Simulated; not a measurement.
# LuTlO3: a trial structure relaxed, part 3 of 3

The task: take a trial cell of LuTlO3 to zero force and stress.

DFT PBE, scalar-relativistic, plane waves, PAW. Earlier steps stand in the parts before.

### 4 Full relaxation

The end of the coarse run is made exact in the group found at a tolerance of 0.06 Å and reduced to its primitive cell.

Input file input.yaml:

```yaml
crystal:
  lattice:
    - [4.2869414194, 0.0, 0.0]
    - [0.0, 4.2869414194, 0.0]
    - [0.0, 0.0, 4.2869414194]
  atoms:
    - { symbol: Lu, position: [0.5, 0.5, 0.5] }
    - { symbol: Tl, position: [0.0, 0.0, 0.0] }
    - { symbol: O, position: [0.5, 0.5, 0.0] }
    - { symbol: O, position: [0.0, 0.5, 0.5] }
    - { symbol: O, position: [0.5, 0.0, 0.5] }
basis:
  ecutwfc: 420
kpoints:
  mp_grid: { grid: [10, 10, 10] }
hamiltonian:
  xc: pbe
scf:
  occupations: { method: gaussian, width: 0.1 }
output:
  forces: true
  stress: true
  eigenvalues: true
relax:
  adjacent_minimum: "off"
  f_tol: 0.01
  max_steps: 80
  cell: { stress_tol: 0.05 }
```

Launch:

```bash
> dft run input.yaml --threads 1 --pin off --max-ram 2048MiB --backend cpu --events-out ev --progress --plain --runs-dir out
```

The program printed:

```text
Warning: RAYON_NUM_THREADS=1 ignored (pool sized by the plan → 1); use --threads N
Engine: dft, aarch64-unknown-linux-gnu
Pseudopotentials: kind: paw
Pseudopotential: Lu, paw, valence charge 25, recommended cutoff 420 eV (normal), Lu.paw
Pseudopotential: Tl, paw, valence charge 13, recommended cutoff 420 eV (normal), Tl.paw
Pseudopotential: O, paw, valence charge 6, recommended cutoff 420 eV (normal), O.paw
Functional definition: PBE
  parameter kappa = 0.804
  parameter beta = 0.06672455060314922
  exchange = pbe_x(kappa = kappa, mu = beta*pi^2/3)
  correlation = pbe_c(beta = beta)
Crystal: 5 atoms, lattice volume = 78.785 Å³
Basis set: ecut = 420 eV, 1551 PW (Γ), exchange–correlation on 60×60×60 points (8 copies of the dense FFT grid, shifted against one another)
Bands: 34, of which v1, the nominal top of the filled ones, is band 28 counted from 1 (27 counted from 0)
Symmetry: 48 space group operations
Space group: Pm-3m (ITA 221), of the structure as read, at distance tolerance 4.3e-5 Å
k-points: 56 of 1000
Non-local potential: Lu, projectors of the file, l = 0: 3, l = 1: 2, l = 2: 2, l = 3: 3
Non-local potential: Tl, projectors of the file, l = 0: 2, l = 1: 2, l = 2: 2, l = 3: 1
Non-local potential: O, projectors of the file, l = 0: 2, l = 1: 2, l = 2: 1
PAW form: soft (Blöchl's): semilocal exchange-correlation on the pseudo side does not see the compensation charge
PAW one-centre angular grid: Lu, 590 points (default); XC on 64 Gauss nodes
PAW one-centre angular grid: Tl, 590 points (default); XC on 64 Gauss nodes
PAW one-centre angular grid: O, 110 points (default); XC on 64 Gauss nodes
Initial density: superposition of atomic densities (neutral atoms: chi_scale 0, normalization atom), corrected by the library's trained network
Initial wavefunctions: pseudopotential atomic-orbital guess
Functional: x = pbe(κ = 0.804, μ = 0.2195149727645171), c = pbe(β = 0.06672455060314922)
SCF iter   1: F=—  HF=-27879.216437 eV  |F-HF|=—  |Δ(HF+E_count)|=         —  Δρ=3.38e-2  dr2=7.13e-1  ethr=1.77e-3  ⟨swp⟩=6.2  Hψ=8981  notcnv=0  defer=2
preconditioner: auto → LDOS  [metal: Δε(μ)=0.027 eV  Ē_g=12.872 eV  σ=0.100 eV  W_gap=0.15  n_scr=26 (ndim 8)  ℏωp=30.7 eV  f_vac=0.012  D(μ)=6.60/eV (n_scr^D=80)  β→1.0]
SCF iter   2: F=—  HF=-27879.144340 eV  |F-HF|=—  |Δ(HF+E_count)|=   7.21e-2  Δρ=1.51e-2  dr2=6.26e-2  ethr=1.27e-3  ⟨swp⟩=2.3  Hψ=3632  notcnv=0  defer=33
SCF iter   3: F=—  HF=-27879.192903 eV  |F-HF|=—  |Δ(HF+E_count)|=   4.86e-2  Δρ=2.65e-2  dr2=5.01e-1  ethr=1.12e-4  ⟨swp⟩=2.1  Hψ=3613  notcnv=0  defer=49
SCF iter   4: F=—  HF=-27879.145424 eV  |F-HF|=—  |Δ(HF+E_count)|=   4.75e-2  Δρ=1.34e-2  dr2=1.32e-1  ethr=1.12e-4  ⟨swp⟩=2.0  Hψ=2994  notcnv=0  defer=18
SCF iter   5: F=—  HF=-27879.130918 eV  |F-HF|=—  |Δ(HF+E_count)|=   1.45e-2  Δρ=4.25e-3  dr2=1.42e-2  ethr=1.12e-4  ⟨swp⟩=2.0  Hψ=3307  notcnv=0  defer=26
SCF iter   6: F=—  HF=-27879.128592 eV  |F-HF|=—  |Δ(HF+E_count)|=   2.33e-3  Δρ=1.59e-3  dr2=1.85e-3  ethr=2.54e-5  ⟨swp⟩=2.0  Hψ=2252  notcnv=0  defer=26
SCF iter   7: F=—  HF=-27879.128395 eV  |F-HF|=—  |Δ(HF+E_count)|=   1.97e-4  Δρ=5.72e-4  dr2=3.20e-4  ethr=3.31e-6  ⟨swp⟩=2.0  Hψ=2968  notcnv=0  defer=46
SCF iter   8: F=—  HF=-27879.128296 eV  |F-HF|=—  |Δ(HF+E_count)|=   9.96e-5  Δρ=7.17e-5  dr2=1.95e-6  ethr=5.72e-7  ⟨swp⟩=2.1  Hψ=3288  notcnv=0  defer=47
SCF iter   9: F=—  HF=-27879.127778 eV  |F-HF|=—  |Δ(HF+E_count)|=   5.17e-4  Δρ=2.87e-5  dr2=2.66e-7  ethr=3.48e-9  ⟨swp⟩=3.0  Hψ=5059  notcnv=0  defer=53
SCF iter  10: F=-27879.127778 eV  HF=-27879.127778 eV  |F-HF|=2.82e-9  |Δ(HF+E_count)|=   3.50e-7  Δρ=7.12e-6  dr2=2.35e-8  ethr=1.79e-10  ⟨swp⟩=12.1  Hψ=11207  notcnv=0
SCF 1 converged in 10 iterations: F = -27879.127778 eV  dr2 = 2.35e-8
relax step   1: F+E_penalty+E_count = -27879.12777846 eV  Δ(F+E_penalty+E_count) = +0.000e0 eV  max|allowed force component| = 1.103e-28 eV/Å  Δτ_max = 0.0000 Å  P = +0.331 GPa  Ω = 78.785 Å³  (10 SCF iters, dr2 threshold 1.00e-7 eV, accepted)
Crystal: 5 atoms, lattice volume = 79.075 Å³
Initial density: handed on by an earlier stage of this run
Initial wavefunctions: those handed on with the density
iter 1 solved again at ethr=5.48e-7 eV; its pass at ethr=3.10e-3 eV (dr2=3.07e-4 eV) is discarded
SCF iter   1: F=—  HF=-27879.127716 eV  |F-HF|=—  |Δ(HF+E_count)|=         —  Δρ=5.52e-4  dr2=2.50e-4  ethr=5.48e-7  ⟨swp⟩=2.6  Hψ=10586  notcnv=0
preconditioner: auto → LDOS  [metal: Δε(μ)=0.006 eV  Ē_g=12.975 eV  σ=0.100 eV  W_gap=0.04  n_scr=26 (ndim 8)  ℏωp=30.7 eV  f_vac=0.016  D(μ)=8.72/eV (n_scr^D=122)  β→1.0]
SCF iter   2: F=—  HF=-27879.127182 eV  |F-HF|=—  |Δ(HF+E_count)|=   5.34e-4  Δρ=3.87e-4  dr2=1.10e-4  ethr=4.47e-7  ⟨swp⟩=2.0  Hψ=3388  notcnv=0
SCF iter   3: F=—  HF=-27879.127176 eV  |F-HF|=—  |Δ(HF+E_count)|=   5.93e-6  Δρ=4.48e-4  dr2=1.18e-4  ethr=1.96e-7  ⟨swp⟩=2.0  Hψ=3465  notcnv=0
SCF iter   4: F=—  HF=-27879.127153 eV  |F-HF|=—  |Δ(HF+E_count)|=   2.30e-5  Δρ=1.94e-4  dr2=2.75e-5  ethr=1.96e-7  ⟨swp⟩=2.0  Hψ=2308  notcnv=0
SCF iter   5: F=—  HF=-27879.127149 eV  |F-HF|=—  |Δ(HF+E_count)|=   4.54e-6  Δρ=8.49e-5  dr2=6.20e-6  ethr=4.91e-8  ⟨swp⟩=2.0  Hψ=2596  notcnv=0
SCF iter   6: F=—  HF=-27879.127148 eV  |F-HF|=—  |Δ(HF+E_count)|=   7.01e-7  Δρ=2.10e-5  dr2=3.27e-7  ethr=1.11e-8  ⟨swp⟩=2.0  Hψ=2851  notcnv=0
SCF iter   7: F=—  HF=-27879.127148 eV  |F-HF|=—  |Δ(HF+E_count)|=   1.19e-8  Δρ=2.02e-5  dr2=2.80e-7  ethr=4.89e-10  ⟨swp⟩=6.7  Hψ=9848  notcnv=0
SCF iter   8: F=-27879.127148 eV  HF=-27879.127148 eV  |F-HF|=6.95e-10  |Δ(HF+E_count)|=   4.21e-8  Δρ=2.45e-6  dr2=3.50e-9  ethr=4.89e-10  ⟨swp⟩=5.2  Hψ=8394  notcnv=0
SCF 2 converged in 8 iterations: F = -27879.127148 eV  dr2 = 3.50e-9
relax step   2: F+E_penalty+E_count = -27879.12714777 eV  Δ(F+E_penalty+E_count) = +6.307e-4 eV  max|allowed force component| = 1.636e-29 eV/Å  Δτ_max = 0.0000 Å  P = +0.013 GPa  Ω = 79.075 Å³  energy of the carried Pulay correction = -9.415e-4 eV  (8 SCF iters, dr2 threshold 2.74e-7 eV, accepted)
Initial wavefunctions: pseudopotential atomic-orbital guess (no wavefunctions were taken with the density)
iter 1 solved again at ethr=2.19e-7 eV; its pass at ethr=3.10e-3 eV (dr2=1.23e-4 eV) is discarded
SCF iter   1: F=—  HF=-27879.128586 eV  |F-HF|=—  |Δ(HF+E_count)|=         —  Δρ=3.38e-5  dr2=2.71e-7  ethr=2.19e-7  ⟨swp⟩=4.1  Hψ=16037  notcnv=0
preconditioner: auto → LDOS  [metal: Δε(μ)=0.006 eV  Ē_g=12.975 eV  σ=0.100 eV  W_gap=0.04  n_scr=26 (ndim 8)  ℏωp=30.7 eV  f_vac=0.016  D(μ)=8.69/eV (n_scr^D=122)  β→1.0]
SCF iter   2: F=—  HF=-27879.128082 eV  |F-HF|=—  |Δ(HF+E_count)|=   5.04e-4  Δρ=3.59e-5  dr2=5.81e-7  ethr=4.83e-10  ⟨swp⟩=3.1  Hψ=5116  notcnv=0
SCF iter   3: F=—  HF=-27879.128082 eV  |F-HF|=—  |Δ(HF+E_count)|=   4.70e-8  Δρ=1.40e-5  dr2=9.51e-8  ethr=4.83e-10  ⟨swp⟩=2.4  Hψ=2714  notcnv=0
SCF iter   4: F=—  HF=-27879.128082 eV  |F-HF|=—  |Δ(HF+E_count)|=   3.37e-8  Δρ=1.53e-5  dr2=1.57e-7  ethr=1.70e-10  ⟨swp⟩=2.0  Hψ=2608  notcnv=0  recentre
SCF iter   5: F=—  HF=-27879.128082 eV  |F-HF|=—  |Δ(HF+E_count)|=   2.28e-8  Δρ=8.36e-6  dr2=4.78e-8  ethr=1.70e-10  ⟨swp⟩=2.0  Hψ=2339  notcnv=0
SCF iter   6: F=—  HF=-27879.128082 eV  |F-HF|=—  |Δ(HF+E_count)|=   4.27e-9  Δρ=5.25e-6  dr2=9.29e-9  ethr=8.53e-11  ⟨swp⟩=1.9  Hψ=2194  notcnv=0
SCF iter   7: F=—  HF=-27879.128082 eV  |F-HF|=—  |Δ(HF+E_count)|=   2.06e-9  Δρ=2.80e-6  dr2=5.31e-9  ethr=1.66e-11  ⟨swp⟩=2.0  Hψ=2714  notcnv=0
SCF iter   8: F=—  HF=-27879.128082 eV  |F-HF|=—  |Δ(HF+E_count)|=  7.28e-10  Δρ=1.78e-6  dr2=1.15e-9  ethr=9.49e-12  ⟨swp⟩=2.2  Hψ=2972  notcnv=0
SCF iter   9: F=—  HF=-27879.128082 eV  |F-HF|=—  |Δ(HF+E_count)|=  3.27e-10  Δρ=7.56e-7  dr2=2.50e-10  ethr=2.06e-12  ⟨swp⟩=1.1  Hψ=1953  notcnv=0
SCF iter  10: F=-27879.128082 eV  HF=-27879.128082 eV  |F-HF|=1.09e-11  |Δ(HF+E_count)|=  3.64e-11  Δρ=8.43e-8  dr2=5.80e-12  ethr=1.00e-12  ⟨swp⟩=4.9  Hψ=9716  notcnv=0
SCF 3 converged in 10 iterations: F = -27879.128082 eV  dr2 = 5.80e-12
relax step   3: F+E_penalty+E_count = -27879.12808189 eV  Δ(F+E_penalty+E_count) = -9.341e-4 eV  max|allowed force component| = 9.151e-30 eV/Å  Δτ_max = 0.0000 Å  P = +0.034 GPa  Ω = 79.075 Å³  stress off target by 3.38e-2 GPa  SCF on the basis re-selected at this cell (its energy is not comparable with the rows above)  (10 SCF iters)
basis re-selected at this cell: Δ(F+E_penalty+E_count) = -9.341e-4 eV, ΔP = +0.021 GPa vs the last step (what re-selecting the basis moved, of the pressure what is left beyond the Pulay correction that the steps carried, after the strain that the cell walked since its last selection, with what the two solves' SCF thresholds leave and, on support functions, any second-order correction that the steps lacked; it is no measure of the basis error at this ecutwfc). This SCF's stress stands 3.38e-2 GPa from its target on what of the cell is left free (relax.cell.stress_tol is 5.00e-2 GPa) and its largest allowed force component is 9.15e-30 eV/Å (relax.f_tol is 1.00e-2 eV/Å): within both
SCF converged after 10 iterations
Free energy (F): -27879.128082 eV
Harris-Foulkes:  -27879.128082 eV  (|F-HF|=1.09e-11)
Internal energy: -27879.084643 eV  (E = F + TS)
E sigma→0 (E₀):  -27879.106362 eV
Entropy (-TS):   -0.043439 eV (-8.688 meV/atom)
Fermi energy:    8.183032 eV
--- Per-component energies (eV) ---
  E_band       = -40.495517
  E_kinetic    = 1278.514749
  E_local      = -9410.554137  (includes V_loc(G=0)·N_el)
  E_nonlocal   = 1027.980347
  E_hartree    = 3882.589943
  E_xc         = -670.018676
  E_vxc        = -682.309973  (∫ρ·V_xc dr)
  E_paw        = -18007.124734  (= ΣΔE_a)
  E_vpaw       = -19.313737  (= ΣTr[D̂ρ^β])
  E_aug_tail   = 0.007129  (compensation charges beyond the density's cutoff)
  E_ewald      = -5980.479264
  E_smearing   = -0.043439  (= −TS)
  E_closure    = 0.000000  (closes the sum)
  Σ components = -27879.128082   (vs F -27879.128082, Δ=0.00e0)
--- Forces (eV/Å), atoms counted from 1 ---
  atom   1  Lu    -0.00000000    -0.00000000    -0.00000000
  atom   2  Tl     0.00000000    -0.00000000    -0.00000000
  atom   3  O     -0.00000000     0.00000000    -0.00000000
  atom   4  O      0.00000000    -0.00000000     0.00000000
  atom   5  O     -0.00000000     0.00000000    -0.00000000
  max |Σ_I F_I| component: 3.52e-29 eV/Å
--- Stress (GPa, compression-positive) ---
        0.033836      -0.000000      -0.000000
       -0.000000       0.033836      -0.000000
       -0.000000      -0.000000       0.033836
  P = ⅓ Tr σ = 0.0338 GPa (0.338 kbar)
--- Band table (eV; the first three rows and the last of 56) ---
  k-point 0: bands = ["-44.8104", "-15.6182", "-15.6182", "-15.6182", "-8.2471", "-7.6904", "-7.6904", "-1.4014", "-1.4014", "-1.3714", "-1.3714", "-1.3714", "4.7899", "5.7489", "5.7489", "5.7489", "5.9777", "5.9777", "5.9777", "6.1896", "6.3350", "6.3350", "6.3350", "7.6976", "7.6976", "7.6976", "8.4189", "8.4189", "8.4189", "14.5389", "14.5389", "14.5389", "16.0695", "16.0695"]
  k-point 1: bands = ["-44.8104", "-15.6433", "-15.6178", "-15.6178", "-8.2088", "-7.6884", "-7.6409", "-1.4065", "-1.3955", "-1.3756", "-1.3756", "-1.3711", "4.6157", "5.7513", "5.7513", "5.7683", "5.9762", "5.9834", "5.9834", "6.1896", "6.3528", "6.3528", "6.4711", "7.6540", "7.6540", "7.6887", "8.2416", "8.3984", "8.3984", "14.5433", "14.6263", "14.6263", "15.4364", "16.1130"]
  k-point 2: bands = ["-44.8102", "-15.7074", "-15.6165", "-15.6165", "-8.1314", "-7.6830", "-7.4848", "-1.4199", "-1.3866", "-1.3866", "-1.3801", "-1.3702", "4.2869", "5.7275", "5.7573", "5.7573", "5.9721", "5.9997", "5.9997", "6.1894", "6.3999", "6.3999", "6.6249", "7.5309", "7.5309", "7.6653", "8.0114", "8.3615", "8.3615", "14.3351", "14.5547", "14.7786", "14.7786", "16.3186"]
  k-point 55: bands = ["-44.8081", "-15.8527", "-15.8527", "-15.8527", "-6.9204", "-6.9204", "-6.9204", "-1.3457", "-1.3457", "-1.3457", "-1.3232", "-1.3232", "4.7593", "4.9007", "4.9007", "4.9007", "5.3494", "5.3946", "5.3946", "6.1704", "6.1704", "6.1704", "6.1972", "6.1972", "6.1972", "6.2484", "8.2163", "8.2163", "8.2163", "15.0697", "15.0697", "15.0697", "17.9945", "17.9945"]
--- Relaxed structure (2 steps of the walk, 2 accepted, 1 SCFs on fresh bases) ---
  F+E_penalty+E_count = -27879.12808189 eV   max|allowed force component| = 9.151e-30 eV/Å   (the final SCF, on the basis selected at the relaxed cell)
  cell:  # Å, volume = 79.0751 Å³
    - [4.292200565406837, 6.419766481290786e-35, 6.419766481290786e-35]
    - [6.419766481290786e-35, 4.292200565406837, 8.024708101613482e-36]
    - [1.6049416203226965e-35, 8.024708101613482e-36, 4.292200565406837]
  atoms:
    - { symbol: Lu, position: [0.5, 0.5, 0.5] }
    - { symbol: Tl, position: [-9.663662626016897e-36, -8.189544598319405e-38, 1.1699349426170579e-37] }
    - { symbol: O, position: [0.5, 0.5, -2.9248373565426493e-38] }
    - { symbol: O, position: [4.0245762026026815e-36, 0.5, 0.5] }
    - { symbol: O, position: [0.5, -2.3398698852340526e-38, 0.5] }
```

Run time: 37 s. Hardware: 1 thread of Arm Neoverse V1, shared host; peak memory 0.43 GiB.

Step by step:

```
step  energy from step 1 (eV/cell)  largest force component (eV/Å)  pressure (GPa)  volume (Å³)
   1                        0.0000                          0.0000            0.33        78.78
   2                        0.0006                          0.0000            0.01        79.08
   3                       -0.0003                          0.0000            0.03        79.08
```

Step 1 is the start. Step 3 repeats the geometry before it on a plane-wave basis chosen anew for that cell, so its energy need not be comparable with the rows above.

|  | before | after | change |
| --- | --- | --- | --- |
| a (Å) | 4.287 | 4.292 | +0.1 % |
| b (Å) | 4.287 | 4.292 | +0.1 % |
| c (Å) | 4.287 | 4.292 | +0.1 % |
| volume (Å³/atom) | 15.76 | 15.82 | +0.4 % |
| shortest distance (Å) | 2.143 | 2.146 | +0.1 % |
| space group (0.01 Å) | Pm-3m | Pm-3m | same |

The run keeps the 48 symmetry operations of the start, so it could not have lowered the symmetry.

### 5 What came out

This closing draws on all 3 parts. Changes of volume or cell count from the first structure of part 1.

| quantity | value |
| --- | --- |
| symmetry at the end (tolerance 0.05 Å) | space group Pm-3m (No. 221) |
| conventional cell | a = 4.292 Å, b = 4.292 Å, c = 4.292 Å, α = 90.00°, β = 90.00°, γ = 90.00° |
| volume | 15.82 Å³/atom |
| energy over the elements (uncorrected; H, N, O, F and Cl as molecules) | -1.52 eV/atom |
| gap on the mesh | none (metal) |

The space group Pm-3m (No. 221) is kept, and the volume per atom grows by 12.1 % from the first guess. It lies below the elements, which doesn't yet make it stable: competing phases were not computed in this session. No finished test with a distortion of lower symmetry is shown, so the end may be a saddle point. The runs treat Lu, Tl without spin-orbit coupling.
